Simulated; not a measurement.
# NaRu3: one candidate structure

Aim: relax NaRu3 from this start, Cu3Au (L1_2) type (Pm-3m, No. 221), and see where it ends.

Method: DFT r2SCAN, scalar-relativistic, plane waves, PAW.

## (1) The starting structure

Symmetry: Pm-3m, No. 221, cubic system. The conventional cell has a = 3.877 Å, b = 3.877 Å, c = 3.877 Å, α = 90.00°, β = 90.00°, γ = 90.00°. Na (site symmetry m-3m) has 12 Ru at 2.74 Å as nearest neighbours. Around Ru (site symmetry 4/mmm) lie 4 Na at 2.74 Å and 8 Ru at 2.74 Å.

Coordinates:

```
Na Ru
1.0
     3.87679    0.00000    0.00000
     0.00000    3.87679    0.00000
     0.00000    0.00000    3.87679
Na Ru
1 3
Direct
  0.00000 0.00000 0.00000
  0.00000 0.50000 0.50000
  0.50000 0.00000 0.50000
  0.50000 0.50000 0.00000
```

## (2) Probe: one point at the start

input.yaml

```yaml
crystal:
  lattice:
    - [3.8767859195, 0.0, 0.0]
    - [0.0, 3.8767859195, 0.0]
    - [0.0, 0.0, 3.8767859195]
  atoms:
    - { symbol: Na, position: [0.0, 0.0, 0.0] }
    - { symbol: Ru, position: [0.0, 0.5, 0.5] }
    - { symbol: Ru, position: [0.5, 0.0, 0.5] }
    - { symbol: Ru, position: [0.5, 0.5, 0.0] }
basis:
  ecutwfc: 500
kpoints:
  mp_grid: { grid: [6, 6, 6] }
hamiltonian:
  xc: r2scan
scf:
  occupations: { method: gaussian, width: 0.1 }
  lower_state_search: "off"
output:
  forces: true
  stress: true
  eigenvalues: true
```

The run is started by

```console
> dft run input.yaml --threads 1 --pin off --max-ram 2560MiB --backend cpu --events-out ev --progress --plain --runs-dir out
```

The program printed:

```text
[... 36 lines left out ...]
SCF 1 converged in 8 iterations: F = -19156.831231 eV  dr2 = 4.20e-9
SCF converged after 8 iterations
Free energy (F): -19156.831231 eV
Harris-Foulkes:  -19156.831231 eV  (|F-HF|=7.25e-9)
Internal energy: -19156.798242 eV  (E = F + TS)
E sigma→0 (E₀):  -19156.814737 eV
Entropy (-TS):   -0.032989 eV (-8.247 meV/atom)
Fermi energy:    17.406799 eV
--- Per-component energies (eV) ---
  E_band       = -550.131830
  E_kinetic    = 1664.848449
  E_local      = -5383.980318  (includes V_loc(G=0)·N_el)
  E_nonlocal   = 1152.407237
  E_hartree    = 1774.007057
  E_xc         = -586.345658
  E_vxc        = -850.938065  (∫ρ·V_xc dr)
  E_paw        = -10706.710954  (= ΣΔE_a)
  E_vpaw       = -741.372353  (= ΣTr[D̂ρ^β])
  E_aug_tail   = 0.000296  (compensation charges beyond the density's cutoff)
  E_vtau       = 60.888855  (kinetic-family band-sum trace: ∫τ·v_τ [+ j·A + Jᵃ·Aᵃ] dr)
  E_ewald      = -7070.065216
  E_core_change = -0.959134  (= ΣΔE_core)
  E_smearing   = -0.032989  (= −TS)
  E_closure    = -0.000000  (closes the sum)
  Σ components = -19156.831231   (vs F -19156.831231, Δ=0.00e0)
--- Forces (eV/Å), atoms counted from 1 ---
  atom   1  Na    -0.00000000     0.00000000     0.00000000
  atom   2  Ru     0.00000000     0.00000000     0.00000000
  atom   3  Ru    -0.00000000    -0.00000000    -0.00000000
  atom   4  Ru     0.00000000    -0.00000000    -0.00000000
  max |Σ_I F_I| component: 9.84e-29 eV/Å
--- Stress (GPa, compression-positive) ---
       -2.857771       0.000000      -0.000000
        0.000000      -2.857771       0.000000
        0.000000       0.000000      -2.857771
  P = ⅓ Tr σ = -2.8578 GPa (-28.578 kbar)
--- Band table (eV; the first three rows and the last of 20) ---
  k-point 0: bands = ["-57.1791", "-57.0304", "-57.0304", "-35.6181", "-26.6569", "-26.6569", "-26.6569", "-26.2256", "-26.2256", "-26.2256", "-26.0433", "-26.0433", "-26.0433", "-6.0973", "-6.0973", "-6.0973", "10.5295", "12.0247", "13.0502", "13.0502", "13.0502", "13.2955", "13.2955", "16.8458", "16.8458", "16.8458", "18.2587", "18.2587", "19.3566", "19.8276", "19.8276", "19.8276", "21.8021", "21.8021", "21.8021"]
  k-point 1: bands = ["-57.1703", "-57.0392", "-57.0303", "-35.6184", "-26.6345", "-26.6345", "-26.6190", "-26.2333", "-26.2333", "-26.2282", "-26.0873", "-26.0592", "-26.0592", "-6.1065", "-6.0992", "-6.0992", "10.8841", "12.2814", "13.1467", "13.2775", "13.2775", "13.3699", "13.5986", "16.6734", "16.7383", "16.7383", "17.9056", "18.2611", "18.7230", "18.7230", "19.0314", "19.8285", "20.4661", "23.0284", "23.0284"]
  k-point 2: bands = ["-57.1477", "-57.0618", "-57.0302", "-35.6188", "-26.5815", "-26.5815", "-26.5139", "-26.2584", "-26.2584", "-26.2333", "-26.2046", "-26.0895", "-26.0895", "-6.1247", "-6.1032", "-6.1032", "11.7742", "12.8885", "13.3691", "13.6121", "13.9244", "13.9244", "14.3838", "16.2557", "16.2557", "16.3035", "17.0797", "17.5011", "17.5011", "17.9941", "18.1298", "18.4557", "19.8302", "24.8217", "24.8217"]
  k-point 19: bands = ["-57.0792", "-57.0792", "-57.0792", "-35.6173", "-26.9090", "-26.5526", "-26.5526", "-26.5526", "-26.1150", "-26.1150", "-26.0165", "-26.0165", "-26.0165", "-6.1104", "-6.1104", "-6.1104", "12.8133", "12.8133", "12.8133", "12.8290", "15.2065", "15.2065", "15.2065", "16.7283", "16.7283", "16.7283", "17.5276", "17.5276", "18.6266", "19.3549", "19.3549", "19.3549", "19.3705", "19.3705", "19.3705"]
```

Run time: 4.5 s. Hardware: 1 thread of Intel Xeon at 2.60GHz (Ice Lake), shared host; peak memory 0.5 GiB.

The probe gives pressure -2.9 GPa, largest force 0.00 eV/Å, gap on this mesh none (metal). By this gap the next run takes a mesh of 12×12×12.

## (3) Relaxing cell and atoms

Edit input.yaml of step 2 so:

```diff
@@ -13,3 +13,3 @@
 kpoints:
-  mp_grid: { grid: [6, 6, 6] }
+  mp_grid: { grid: [12, 12, 12] }
 hamiltonian:
@@ -18,3 +18,2 @@
   occupations: { method: gaussian, width: 0.1 }
-  lower_state_search: "off"
 output:
@@ -23 +22,6 @@
   eigenvalues: true
+relax:
+  adjacent_minimum: "off"
+  f_tol: 0.01
+  max_steps: 80
+  cell: { stress_tol: 0.05 }
```

The run is started by

```console
> dft run input.yaml --threads 1 --pin off --max-ram 2560MiB --backend cpu --events-out ev --progress --plain --runs-dir out
```

The program printed:

```text
Warning: RAYON_NUM_THREADS=1 ignored (pool sized by the plan → 1); use --threads N
Engine: dft, x86_64-unknown-linux-gnu
Pseudopotentials: kind: paw
Pseudopotential: Na, paw, valence charge 9, recommended cutoff 500 eV (meta_gga), Na.paw
Pseudopotential: Ru, paw, valence charge 16, recommended cutoff 500 eV (meta_gga), Ru.paw
Functional definition: r2SCAN
  parameter k0 = 0.174
  parameter k1 = 0.065
  parameter a1 = 4.9479
  exchange = r2scan_x(k0 = k0, k1 = k1, a1 = a1)
  correlation = r2scan_c
Crystal: 4 atoms, lattice volume = 58.266 Å³
Basis set: ecut = 500 eV, 1419 PW (Γ), exchange–correlation on 120×120×120 points (64 copies of the dense FFT grid, shifted against one another)
Bands: 35, of which v1, the nominal top of the filled ones, is band 29 counted from 1 (28 counted from 0)
Symmetry: 48 space group operations
Space group: Pm-3m (ITA 221), of the structure as read, at distance tolerance 3.9e-5 Å
k-points: 84 of 1728
Non-local potential: Na, projectors of the file, l = 0: 3, l = 1: 2, l = 2: 1
Non-local potential: Ru, projectors of the file, l = 0: 3, l = 1: 2, l = 2: 2, l = 3: 1
PAW form: soft (Blöchl's): semilocal exchange-correlation on the pseudo side does not see the compensation charge
PAW frozen core: Na, regenerated for the run's functional (the file was generated under x = pbe(κ = 0.804, μ = 0.2195149727645171), c = pbe(β = 0.06672455060314922))
PAW frozen core: Ru, regenerated for the run's functional (the file was generated under x = pbe(κ = 0.804, μ = 0.2195149727645171), c = pbe(β = 0.06672455060314922))
PAW one-centre angular grid: Na, 302 points (default); XC on 339 of its mesh's 2595 points in the sphere
PAW one-centre angular grid: Ru, 590 points (default); XC on 160 Gauss nodes
Initial density: superposition of atomic densities (neutral atoms: chi_scale 0, normalization atom), corrected by the library's trained network
Initial wavefunctions: pseudopotential atomic-orbital guess
Functional: x = r2scan, c = r2scan; τ floored in thin density (d = 2e-4 eV/Å³)
SCF iter   1: F=—  HF=-19156.757145 eV  |F-HF|=—  |Δ(HF+E_count)|=         —  Δρ=1.07e-2  dr2=2.68e-2  dr2_τ=1.72e-2  ethr=1.77e-3  ⟨swp⟩=4.8  Hψ=9574  notcnv=0
preconditioner: auto → Kerker (q_TF=auto, 2.718 Å⁻¹)  [metal: Δε(μ)=0.005 eV  Ē_g=9.096 eV  σ=0.100 eV  W_gap=0.03  n_scr=18 (ndim 8)  ℏωp=27.1 eV  f_vac=0.000  D(μ)=6.95/eV (n_scr^D=92)]
SCF iter   2: F=—  HF=-19156.801112 eV  |F-HF|=—  |Δ(HF+E_count)|=   4.40e-2  Δρ=6.12e-3  dr2=1.43e-2  dr2_τ=6.11e-4  ethr=4.70e-5  ⟨swp⟩=2.0  Hψ=5967  notcnv=0  defer=55
SCF iter   3: F=—  HF=-19156.801393 eV  |F-HF|=—  |Δ(HF+E_count)|=   2.81e-4  Δρ=1.75e-3  dr2=2.21e-3  dr2_τ=2.25e-4  ethr=2.50e-5  ⟨swp⟩=2.4  Hψ=5168  notcnv=0  defer=56
SCF iter   4: F=—  HF=-19156.801526 eV  |F-HF|=—  |Δ(HF+E_count)|=   1.33e-4  Δρ=6.04e-4  dr2=4.58e-4  dr2_τ=1.89e-5  ethr=3.88e-6  ⟨swp⟩=2.0  Hψ=5100  notcnv=0  defer=55
SCF iter   5: F=—  HF=-19156.801491 eV  |F-HF|=—  |Δ(HF+E_count)|=   3.51e-5  Δρ=2.19e-4  dr2=5.15e-5  dr2_τ=1.24e-6  ethr=8.03e-7  ⟨swp⟩=2.0  Hψ=3837  notcnv=0  defer=55
SCF iter   6: F=—  HF=-19156.801477 eV  |F-HF|=—  |Δ(HF+E_count)|=   1.38e-5  Δρ=4.63e-5  dr2=5.92e-7  dr2_τ=5.90e-8  ethr=9.03e-8  ⟨swp⟩=2.0  Hψ=4800  notcnv=0  defer=55
SCF iter   7: F=-19156.801478 eV  HF=-19156.801478 eV  |F-HF|=2.05e-8  |Δ(HF+E_count)|=   6.36e-7  Δρ=1.59e-5  dr2=9.76e-8  dr2_τ=1.20e-8  ethr=1.75e-10  ⟨swp⟩=7.7  Hψ=12972  notcnv=0
SCF 1 converged in 7 iterations: F = -19156.801478 eV  dr2 = 9.76e-8
relax step   1: F+E_penalty+E_count = -19156.80147778 eV  Δ(F+E_penalty+E_count) = +0.000e0 eV  max|allowed force component| = 4.797e-29 eV/Å  Δτ_max = 0.0000 Å  P = -2.667 GPa  Ω = 58.266 Å³  (7 SCF iters, dr2 threshold 1.00e-7 eV, accepted)
Crystal: 4 atoms, lattice volume = 56.870 Å³
Initial density: handed on by an earlier stage of this run
Initial wavefunctions: those handed on with the density
iter 1 solved again at ethr=1.08e-5 eV; its pass at ethr=3.10e-3 eV (dr2=6.17e-3 eV) is discarded
SCF iter   1: F=—  HF=-19156.753349 eV  |F-HF|=—  |Δ(HF+E_count)|=         —  Δρ=2.86e-3  dr2=5.44e-3  dr2_τ=4.00e-2  ethr=1.08e-5  ⟨swp⟩=2.0  Hψ=12938  notcnv=0
preconditioner: auto → Kerker (q_TF=auto, 2.729 Å⁻¹)  [metal: Δε(μ)=0.005 eV  Ē_g=9.261 eV  σ=0.100 eV  W_gap=0.03  n_scr=18 (ndim 8)  ℏωp=27.4 eV  f_vac=0.000  D(μ)=6.59/eV (n_scr^D=80)]
SCF iter   2: F=—  HF=-19156.806157 eV  |F-HF|=—  |Δ(HF+E_count)|=   5.28e-2  Δρ=9.52e-4  dr2=2.70e-4  dr2_τ=2.12e-4  ethr=9.54e-6  ⟨swp⟩=2.0  Hψ=5293  notcnv=0
SCF iter   3: F=—  HF=-19156.806283 eV  |F-HF|=—  |Δ(HF+E_count)|=   1.26e-4  Δρ=5.33e-4  dr2=9.65e-5  dr2_τ=1.43e-5  ethr=4.73e-7  ⟨swp⟩=2.2  Hψ=4748  notcnv=0
SCF iter   4: F=—  HF=-19156.806335 eV  |F-HF|=—  |Δ(HF+E_count)|=   5.22e-5  Δρ=1.28e-4  dr2=1.58e-5  dr2_τ=4.82e-7  ethr=1.69e-7  ⟨swp⟩=3.0  Hψ=6064  notcnv=0
SCF iter   5: F=—  HF=-19156.806333 eV  |F-HF|=—  |Δ(HF+E_count)|=   2.65e-6  Δρ=5.71e-5  dr2=2.60e-6  dr2_τ=1.24e-7  ethr=2.78e-8  ⟨swp⟩=2.0  Hψ=3788  notcnv=0
SCF iter   6: F=-19156.806332 eV  HF=-19156.806332 eV  |F-HF|=1.53e-8  |Δ(HF+E_count)|=   5.31e-7  Δρ=1.31e-5  dr2=7.55e-8  dr2_τ=7.87e-9  ethr=7.02e-10  ⟨swp⟩=3.0  Hψ=11926  notcnv=0
SCF 2 converged in 6 iterations: F = -19156.806332 eV  dr2 = 7.55e-8
relax step   2: F+E_penalty+E_count = -19156.80633202 eV  Δ(F+E_penalty+E_count) = -4.854e-3 eV  max|allowed force component| = 3.630e-29 eV/Å  Δτ_max = 0.0000 Å  P = +1.846 GPa  Ω = 56.870 Å³  energy of the carried Pulay correction = +8.173e-4 eV  (6 SCF iters, dr2 threshold 4.00e-7 eV, accepted)
Crystal: 4 atoms, lattice volume = 57.433 Å³
iter 1 solved again at ethr=1.82e-6 eV; its pass at ethr=3.10e-3 eV (dr2=1.04e-3 eV) is discarded
SCF iter   1: F=—  HF=-19156.800000 eV  |F-HF|=—  |Δ(HF+E_count)|=         —  Δρ=1.26e-3  dr2=1.06e-3  dr2_τ=6.66e-3  ethr=1.82e-6  ⟨swp⟩=2.0  Hψ=12596  notcnv=0
preconditioner: auto → Kerker (q_TF=auto, 2.725 Å⁻¹)  [metal: Δε(μ)=0.005 eV  Ē_g=9.165 eV  σ=0.100 eV  W_gap=0.03  n_scr=18 (ndim 8)  ℏωp=27.3 eV  f_vac=0.000  D(μ)=6.81/eV (n_scr^D=92)]
SCF iter   2: F=—  HF=-19156.809095 eV  |F-HF|=—  |Δ(HF+E_count)|=   9.10e-3  Δρ=4.52e-4  dr2=6.45e-5  dr2_τ=4.85e-5  ethr=1.82e-6  ⟨swp⟩=2.0  Hψ=5285  notcnv=0
SCF iter   3: F=—  HF=-19156.809114 eV  |F-HF|=—  |Δ(HF+E_count)|=   1.87e-5  Δρ=2.47e-4  dr2=1.92e-5  dr2_τ=3.20e-6  ethr=1.13e-7  ⟨swp⟩=2.3  Hψ=4917  notcnv=0
SCF iter   4: F=—  HF=-19156.809124 eV  |F-HF|=—  |Δ(HF+E_count)|=   1.02e-5  Δρ=6.87e-5  dr2=4.05e-6  dr2_τ=1.50e-7  ethr=3.36e-8  ⟨swp⟩=2.2  Hψ=4855  notcnv=0
SCF iter   5: F=—  HF=-19156.809124 eV  |F-HF|=—  |Δ(HF+E_count)|=   6.59e-7  Δρ=2.99e-5  dr2=7.06e-7  dr2_τ=2.95e-8  ethr=7.10e-9  ⟨swp⟩=2.0  Hψ=3929  notcnv=0
SCF iter   6: F=-19156.809123 eV  HF=-19156.809123 eV  |F-HF|=2.74e-9  |Δ(HF+E_count)|=   1.78e-7  Δρ=5.15e-6  dr2=1.09e-8  dr2_τ=1.95e-9  ethr=7.02e-10  ⟨swp⟩=4.7  Hψ=10214  notcnv=0
SCF 3 converged in 6 iterations: F = -19156.809123 eV  dr2 = 1.09e-8
relax step   3: F+E_penalty+E_count = -19156.80912340 eV  Δ(F+E_penalty+E_count) = -2.791e-3 eV  max|allowed force component| = 5.415e-30 eV/Å  Δτ_max = 0.0000 Å  P = -0.050 GPa  Ω = 57.433 Å³  energy of the carried Pulay correction = +4.854e-4 eV  (6 SCF iters, dr2 threshold 4.00e-7 eV, accepted)
Crystal: 4 atoms, lattice volume = 57.418 Å³
iter 1 solved again at ethr=1.33e-9 eV; its pass at ethr=3.10e-3 eV (dr2=7.57e-7 eV) is discarded
SCF iter   1: F=—  HF=-19156.809128 eV  |F-HF|=—  |Δ(HF+E_count)|=         —  Δρ=3.42e-5  dr2=7.27e-7  dr2_τ=4.68e-6  ethr=1.33e-9  ⟨swp⟩=2.0  Hψ=12305  notcnv=0
preconditioner: auto → Kerker (q_TF=auto, 2.725 Å⁻¹)  [metal: Δε(μ)=0.001 eV  Ē_g=9.177 eV  σ=0.100 eV  W_gap=0.01  n_scr=18 (ndim 8)  ℏωp=27.3 eV  f_vac=0.000  D(μ)=6.78/eV (n_scr^D=92)]
SCF iter   2: F=—  HF=-19156.809135 eV  |F-HF|=—  |Δ(HF+E_count)|=   6.37e-6  Δρ=1.22e-5  dr2=3.87e-8  dr2_τ=3.29e-8  ethr=1.28e-9  ⟨swp⟩=2.0  Hψ=5284  notcnv=0
SCF iter   3: F=—  HF=-19156.809135 eV  |F-HF|=—  |Δ(HF+E_count)|=   2.02e-8  Δρ=6.94e-6  dr2=1.10e-8  dr2_τ=2.56e-9  ethr=1.10e-11  ⟨swp⟩=4.0  Hψ=10224  notcnv=0
SCF iter   4: F=-19156.809135 eV  HF=-19156.809135 eV  |F-HF|=8.59e-10  |Δ(HF+E_count)|=   1.53e-8  Δρ=1.88e-6  dr2=2.06e-9  dr2_τ=1.15e-10  ethr=1.10e-11  ⟨swp⟩=4.0  Hψ=9128  notcnv=0
SCF 4 converged in 4 iterations: F = -19156.809135 eV  dr2 = 2.06e-9
relax step   4: F+E_penalty+E_count = -19156.80913459 eV  Δ(F+E_penalty+E_count) = -1.119e-5 eV  max|allowed force component| = 7.987e-30 eV/Å  Δτ_max = 0.0000 Å  P = -0.001 GPa  Ω = 57.418 Å³  energy of the carried Pulay correction = +4.942e-4 eV  (4 SCF iters, dr2 threshold 6.26e-9 eV, accepted)
Initial wavefunctions: pseudopotential atomic-orbital guess (no wavefunctions were taken with the density)
iter 1 solved again at ethr=4.80e-8 eV; its pass at ethr=3.10e-3 eV (dr2=2.74e-5 eV) is discarded
SCF iter   1: F=—  HF=-19156.808648 eV  |F-HF|=—  |Δ(HF+E_count)|=         —  Δρ=4.68e-5  dr2=1.65e-7  dr2_τ=1.72e-6  ethr=4.80e-8  ⟨swp⟩=3.0  Hψ=18411  notcnv=0
SCF iter   2: F=—  HF=-19156.808652 eV  |F-HF|=—  |Δ(HF+E_count)|=   3.73e-6  Δρ=2.48e-5  dr2=4.65e-8  dr2_τ=3.95e-8  ethr=2.90e-10  ⟨swp⟩=2.2  Hψ=4233  notcnv=0
SCF iter   3: F=—  HF=-19156.808652 eV  |F-HF|=—  |Δ(HF+E_count)|=   7.10e-8  Δρ=2.09e-6  dr2=5.05e-10  dr2_τ=6.51e-10  ethr=8.16e-11  ⟨swp⟩=2.1  Hψ=4229  notcnv=0
SCF iter   4: F=—  HF=-19156.808652 eV  |F-HF|=—  |Δ(HF+E_count)|=  7.64e-10  Δρ=3.67e-7  dr2=5.36e-11  dr2_τ=6.02e-12  ethr=1.00e-12  ⟨swp⟩=5.4  Hψ=11357  notcnv=0
SCF iter   5: F=-19156.808652 eV  HF=-19156.808652 eV  |F-HF|=0.00e0  |Δ(HF+E_count)|=  4.00e-11  Δρ=8.13e-8  dr2=3.82e-12  dr2_τ=2.46e-13  ethr=1.00e-12  ⟨swp⟩=4.0  Hψ=9131  notcnv=0
SCF 5 converged in 5 iterations: F = -19156.808652 eV  dr2 = 3.82e-12
relax step   5: F+E_penalty+E_count = -19156.80865192 eV  Δ(F+E_penalty+E_count) = +4.827e-4 eV  max|allowed force component| = 8.349e-30 eV/Å  Δτ_max = 0.0000 Å  P = -0.008 GPa  Ω = 57.418 Å³  stress off target by 8.43e-3 GPa  SCF on the basis re-selected at this cell (its energy is not comparable with the rows above)  (5 SCF iters)
basis re-selected at this cell: Δ(F+E_penalty+E_count) = +4.827e-4 eV, ΔP = -0.008 GPa vs the last step (what re-selecting the basis moved, of the pressure what is left beyond the Pulay correction that the steps carried, after the strain that the cell walked since its last selection, with what the two solves' SCF thresholds leave and, on support functions, any second-order correction that the steps lacked; it is no measure of the basis error at this ecutwfc). This SCF's stress stands 8.43e-3 GPa from its target on what of the cell is left free (relax.cell.stress_tol is 5.00e-2 GPa) and its largest allowed force component is 8.35e-30 eV/Å (relax.f_tol is 1.00e-2 eV/Å): within both
SCF converged after 5 iterations
Free energy (F): -19156.808652 eV
Harris-Foulkes:  -19156.808652 eV  (|F-HF|=0.00e0)
Internal energy: -19156.774771 eV  (E = F + TS)
E sigma→0 (E₀):  -19156.791711 eV
Entropy (-TS):   -0.033881 eV (-8.470 meV/atom)
Fermi energy:    17.734261 eV
--- Per-component energies (eV) ---
  E_band       = -533.192754
  E_kinetic    = 1666.238592
  E_local      = -5332.602445  (includes V_loc(G=0)·N_el)
  E_nonlocal   = 1152.442175
  E_hartree    = 1756.504771
  E_xc         = -586.966834
  E_vxc        = -851.834573  (∫ρ·V_xc dr)
  E_paw        = -10706.727864  (= ΣΔE_a)
  E_vpaw       = -741.358522  (= ΣTr[D̂ρ^β])
  E_aug_tail   = 0.000296  (compensation charges beyond the density's cutoff)
  E_vtau       = 60.912164  (kinetic-family band-sum trace: ∫τ·v_τ [+ j·A + Jᵃ·Aᵃ] dr)
  E_ewald      = -7104.704327
  E_core_change = -0.959134  (= ΣΔE_core)
  E_smearing   = -0.033881  (= −TS)
  E_closure    = 0.000000  (closes the sum)
  Σ components = -19156.808652   (vs F -19156.808652, Δ=0.00e0)
--- Forces (eV/Å), atoms counted from 1 ---
  atom   1  Na     0.00000000     0.00000000     0.00000000
  atom   2  Ru     0.00000000    -0.00000000     0.00000000
  atom   3  Ru     0.00000000     0.00000000     0.00000000
  atom   4  Ru     0.00000000    -0.00000000     0.00000000
  max |Σ_I F_I| component: 1.71e-29 eV/Å
--- Stress (GPa, compression-positive) ---
       -0.008427       0.000000      -0.000000
        0.000000      -0.008427      -0.000000
       -0.000000      -0.000000      -0.008427
  P = ⅓ Tr σ = -0.0084 GPa (-0.084 kbar)
--- Band table (eV; the first three rows and the last of 84) ---
  k-point 0: bands = ["-56.8745", "-56.7162", "-56.7162", "-35.3098", "-26.3710", "-26.3710", "-26.3710", "-25.9059", "-25.9059", "-25.9059", "-25.7250", "-25.7250", "-25.7250", "-5.7908", "-5.7908", "-5.7908", "10.7731", "12.2435", "13.2799", "13.2799", "13.2799", "13.5462", "13.5462", "17.1697", "17.1697", "17.1697", "18.6040", "18.6040", "19.7435", "20.2044", "20.2044", "20.2044", "22.1872", "22.1872", "22.1872"]
  k-point 1: bands = ["-56.8721", "-56.7186", "-56.7162", "-35.3099", "-26.3649", "-26.3649", "-26.3609", "-25.9079", "-25.9079", "-25.9067", "-25.7367", "-25.7294", "-25.7294", "-5.7935", "-5.7914", "-5.7914", "10.8649", "12.3113", "13.3054", "13.3387", "13.3387", "13.5659", "13.6251", "17.1229", "17.1436", "17.1436", "18.5098", "18.6060", "19.6573", "19.8118", "19.8118", "20.2046", "21.7993", "22.6064", "22.6064"]
  k-point 2: bands = ["-56.8652", "-56.7256", "-56.7162", "-35.3101", "-26.3476", "-26.3476", "-26.3314", "-25.9141", "-25.9141", "-25.9087", "-25.7711", "-25.7414", "-25.7414", "-5.8006", "-5.7930", "-5.7930", "11.1316", "12.5067", "13.3778", "13.5132", "13.5132", "13.6240", "13.8551", "16.9928", "17.0600", "17.0600", "18.2414", "18.6067", "19.0742", "19.0742", "19.4095", "20.2053", "20.8444", "23.4348", "23.4348"]
  k-point 83: bands = ["-56.7681", "-56.7681", "-56.7681", "-35.3089", "-26.6458", "-26.2500", "-26.2500", "-26.2500", "-25.8120", "-25.8120", "-25.6865", "-25.6865", "-25.6865", "-5.8045", "-5.8045", "-5.8045", "13.0517", "13.0517", "13.0517", "13.0764", "15.4897", "15.4897", "15.4897", "17.0368", "17.0368", "17.0368", "17.8711", "17.8711", "18.9547", "19.7079", "19.7079", "19.7079", "19.7446", "19.7446", "19.7446"]
--- Relaxed structure (4 steps of the walk, 4 accepted, 1 SCFs on fresh bases) ---
  F+E_penalty+E_count = -19156.80865192 eV   max|allowed force component| = 8.349e-30 eV/Å   (the final SCF, on the basis selected at the relaxed cell)
  cell:  # Å, volume = 57.4180 Å³
    - [3.8578845814267506, -1.2037062152420224e-34, -6.419766481290786e-35]
    - [-8.827178911774831e-35, 3.8578845814267506, 0.0]
    - [-6.419766481290786e-35, 0.0, 3.8578845814267506]
  atoms:
    - { symbol: Na, position: [-6.468557547141759e-37, -3.234278773526278e-37, 2.910850896134587e-37] }
    - { symbol: Ru, position: [3.88113452804546e-37, 0.5, 0.5] }
    - { symbol: Ru, position: [0.5, -3.2342787732932947e-37, 0.5] }
    - { symbol: Ru, position: [0.5, 0.5, 1.6171393867396061e-37] }
```

Run time: 62 s. Hardware: 1 thread of Intel Xeon at 2.60GHz (Ice Lake), shared host; peak memory 0.62 GiB.

Step by step:

```csv
step,E - E(step 1) (eV/cell),largest force component (eV/Å),pressure (GPa),volume (Å³)
1,0.0000,0.0000,-2.67,58.27
2,-0.0049,0.0000,1.85,56.87
3,-0.0076,0.0000,-0.05,57.43
4,-0.0077,0.0000,0.00,57.42
5,-0.0072,0.0000,-0.01,57.42
```

Step 1 is the start. Step 5 repeats the geometry before it on a plane-wave basis chosen anew for that cell, so its energy need not be comparable with the rows above.

|  | before | after | change |
| --- | --- | --- | --- |
| a (Å) | 3.877 | 3.858 | -0.5 % |
| b (Å) | 3.877 | 3.858 | -0.5 % |
| c (Å) | 3.877 | 3.858 | -0.5 % |
| volume (Å³/atom) | 14.57 | 14.35 | -1.5 % |
| shortest distance (Å) | 2.741 | 2.728 | -0.5 % |
| space group (0.01 Å) | Pm-3m | Pm-3m | same |

Forces and stress were held to the start's 48 operations: a distortion of lower symmetry was not tested.

(Continued in part 2 of 2.)
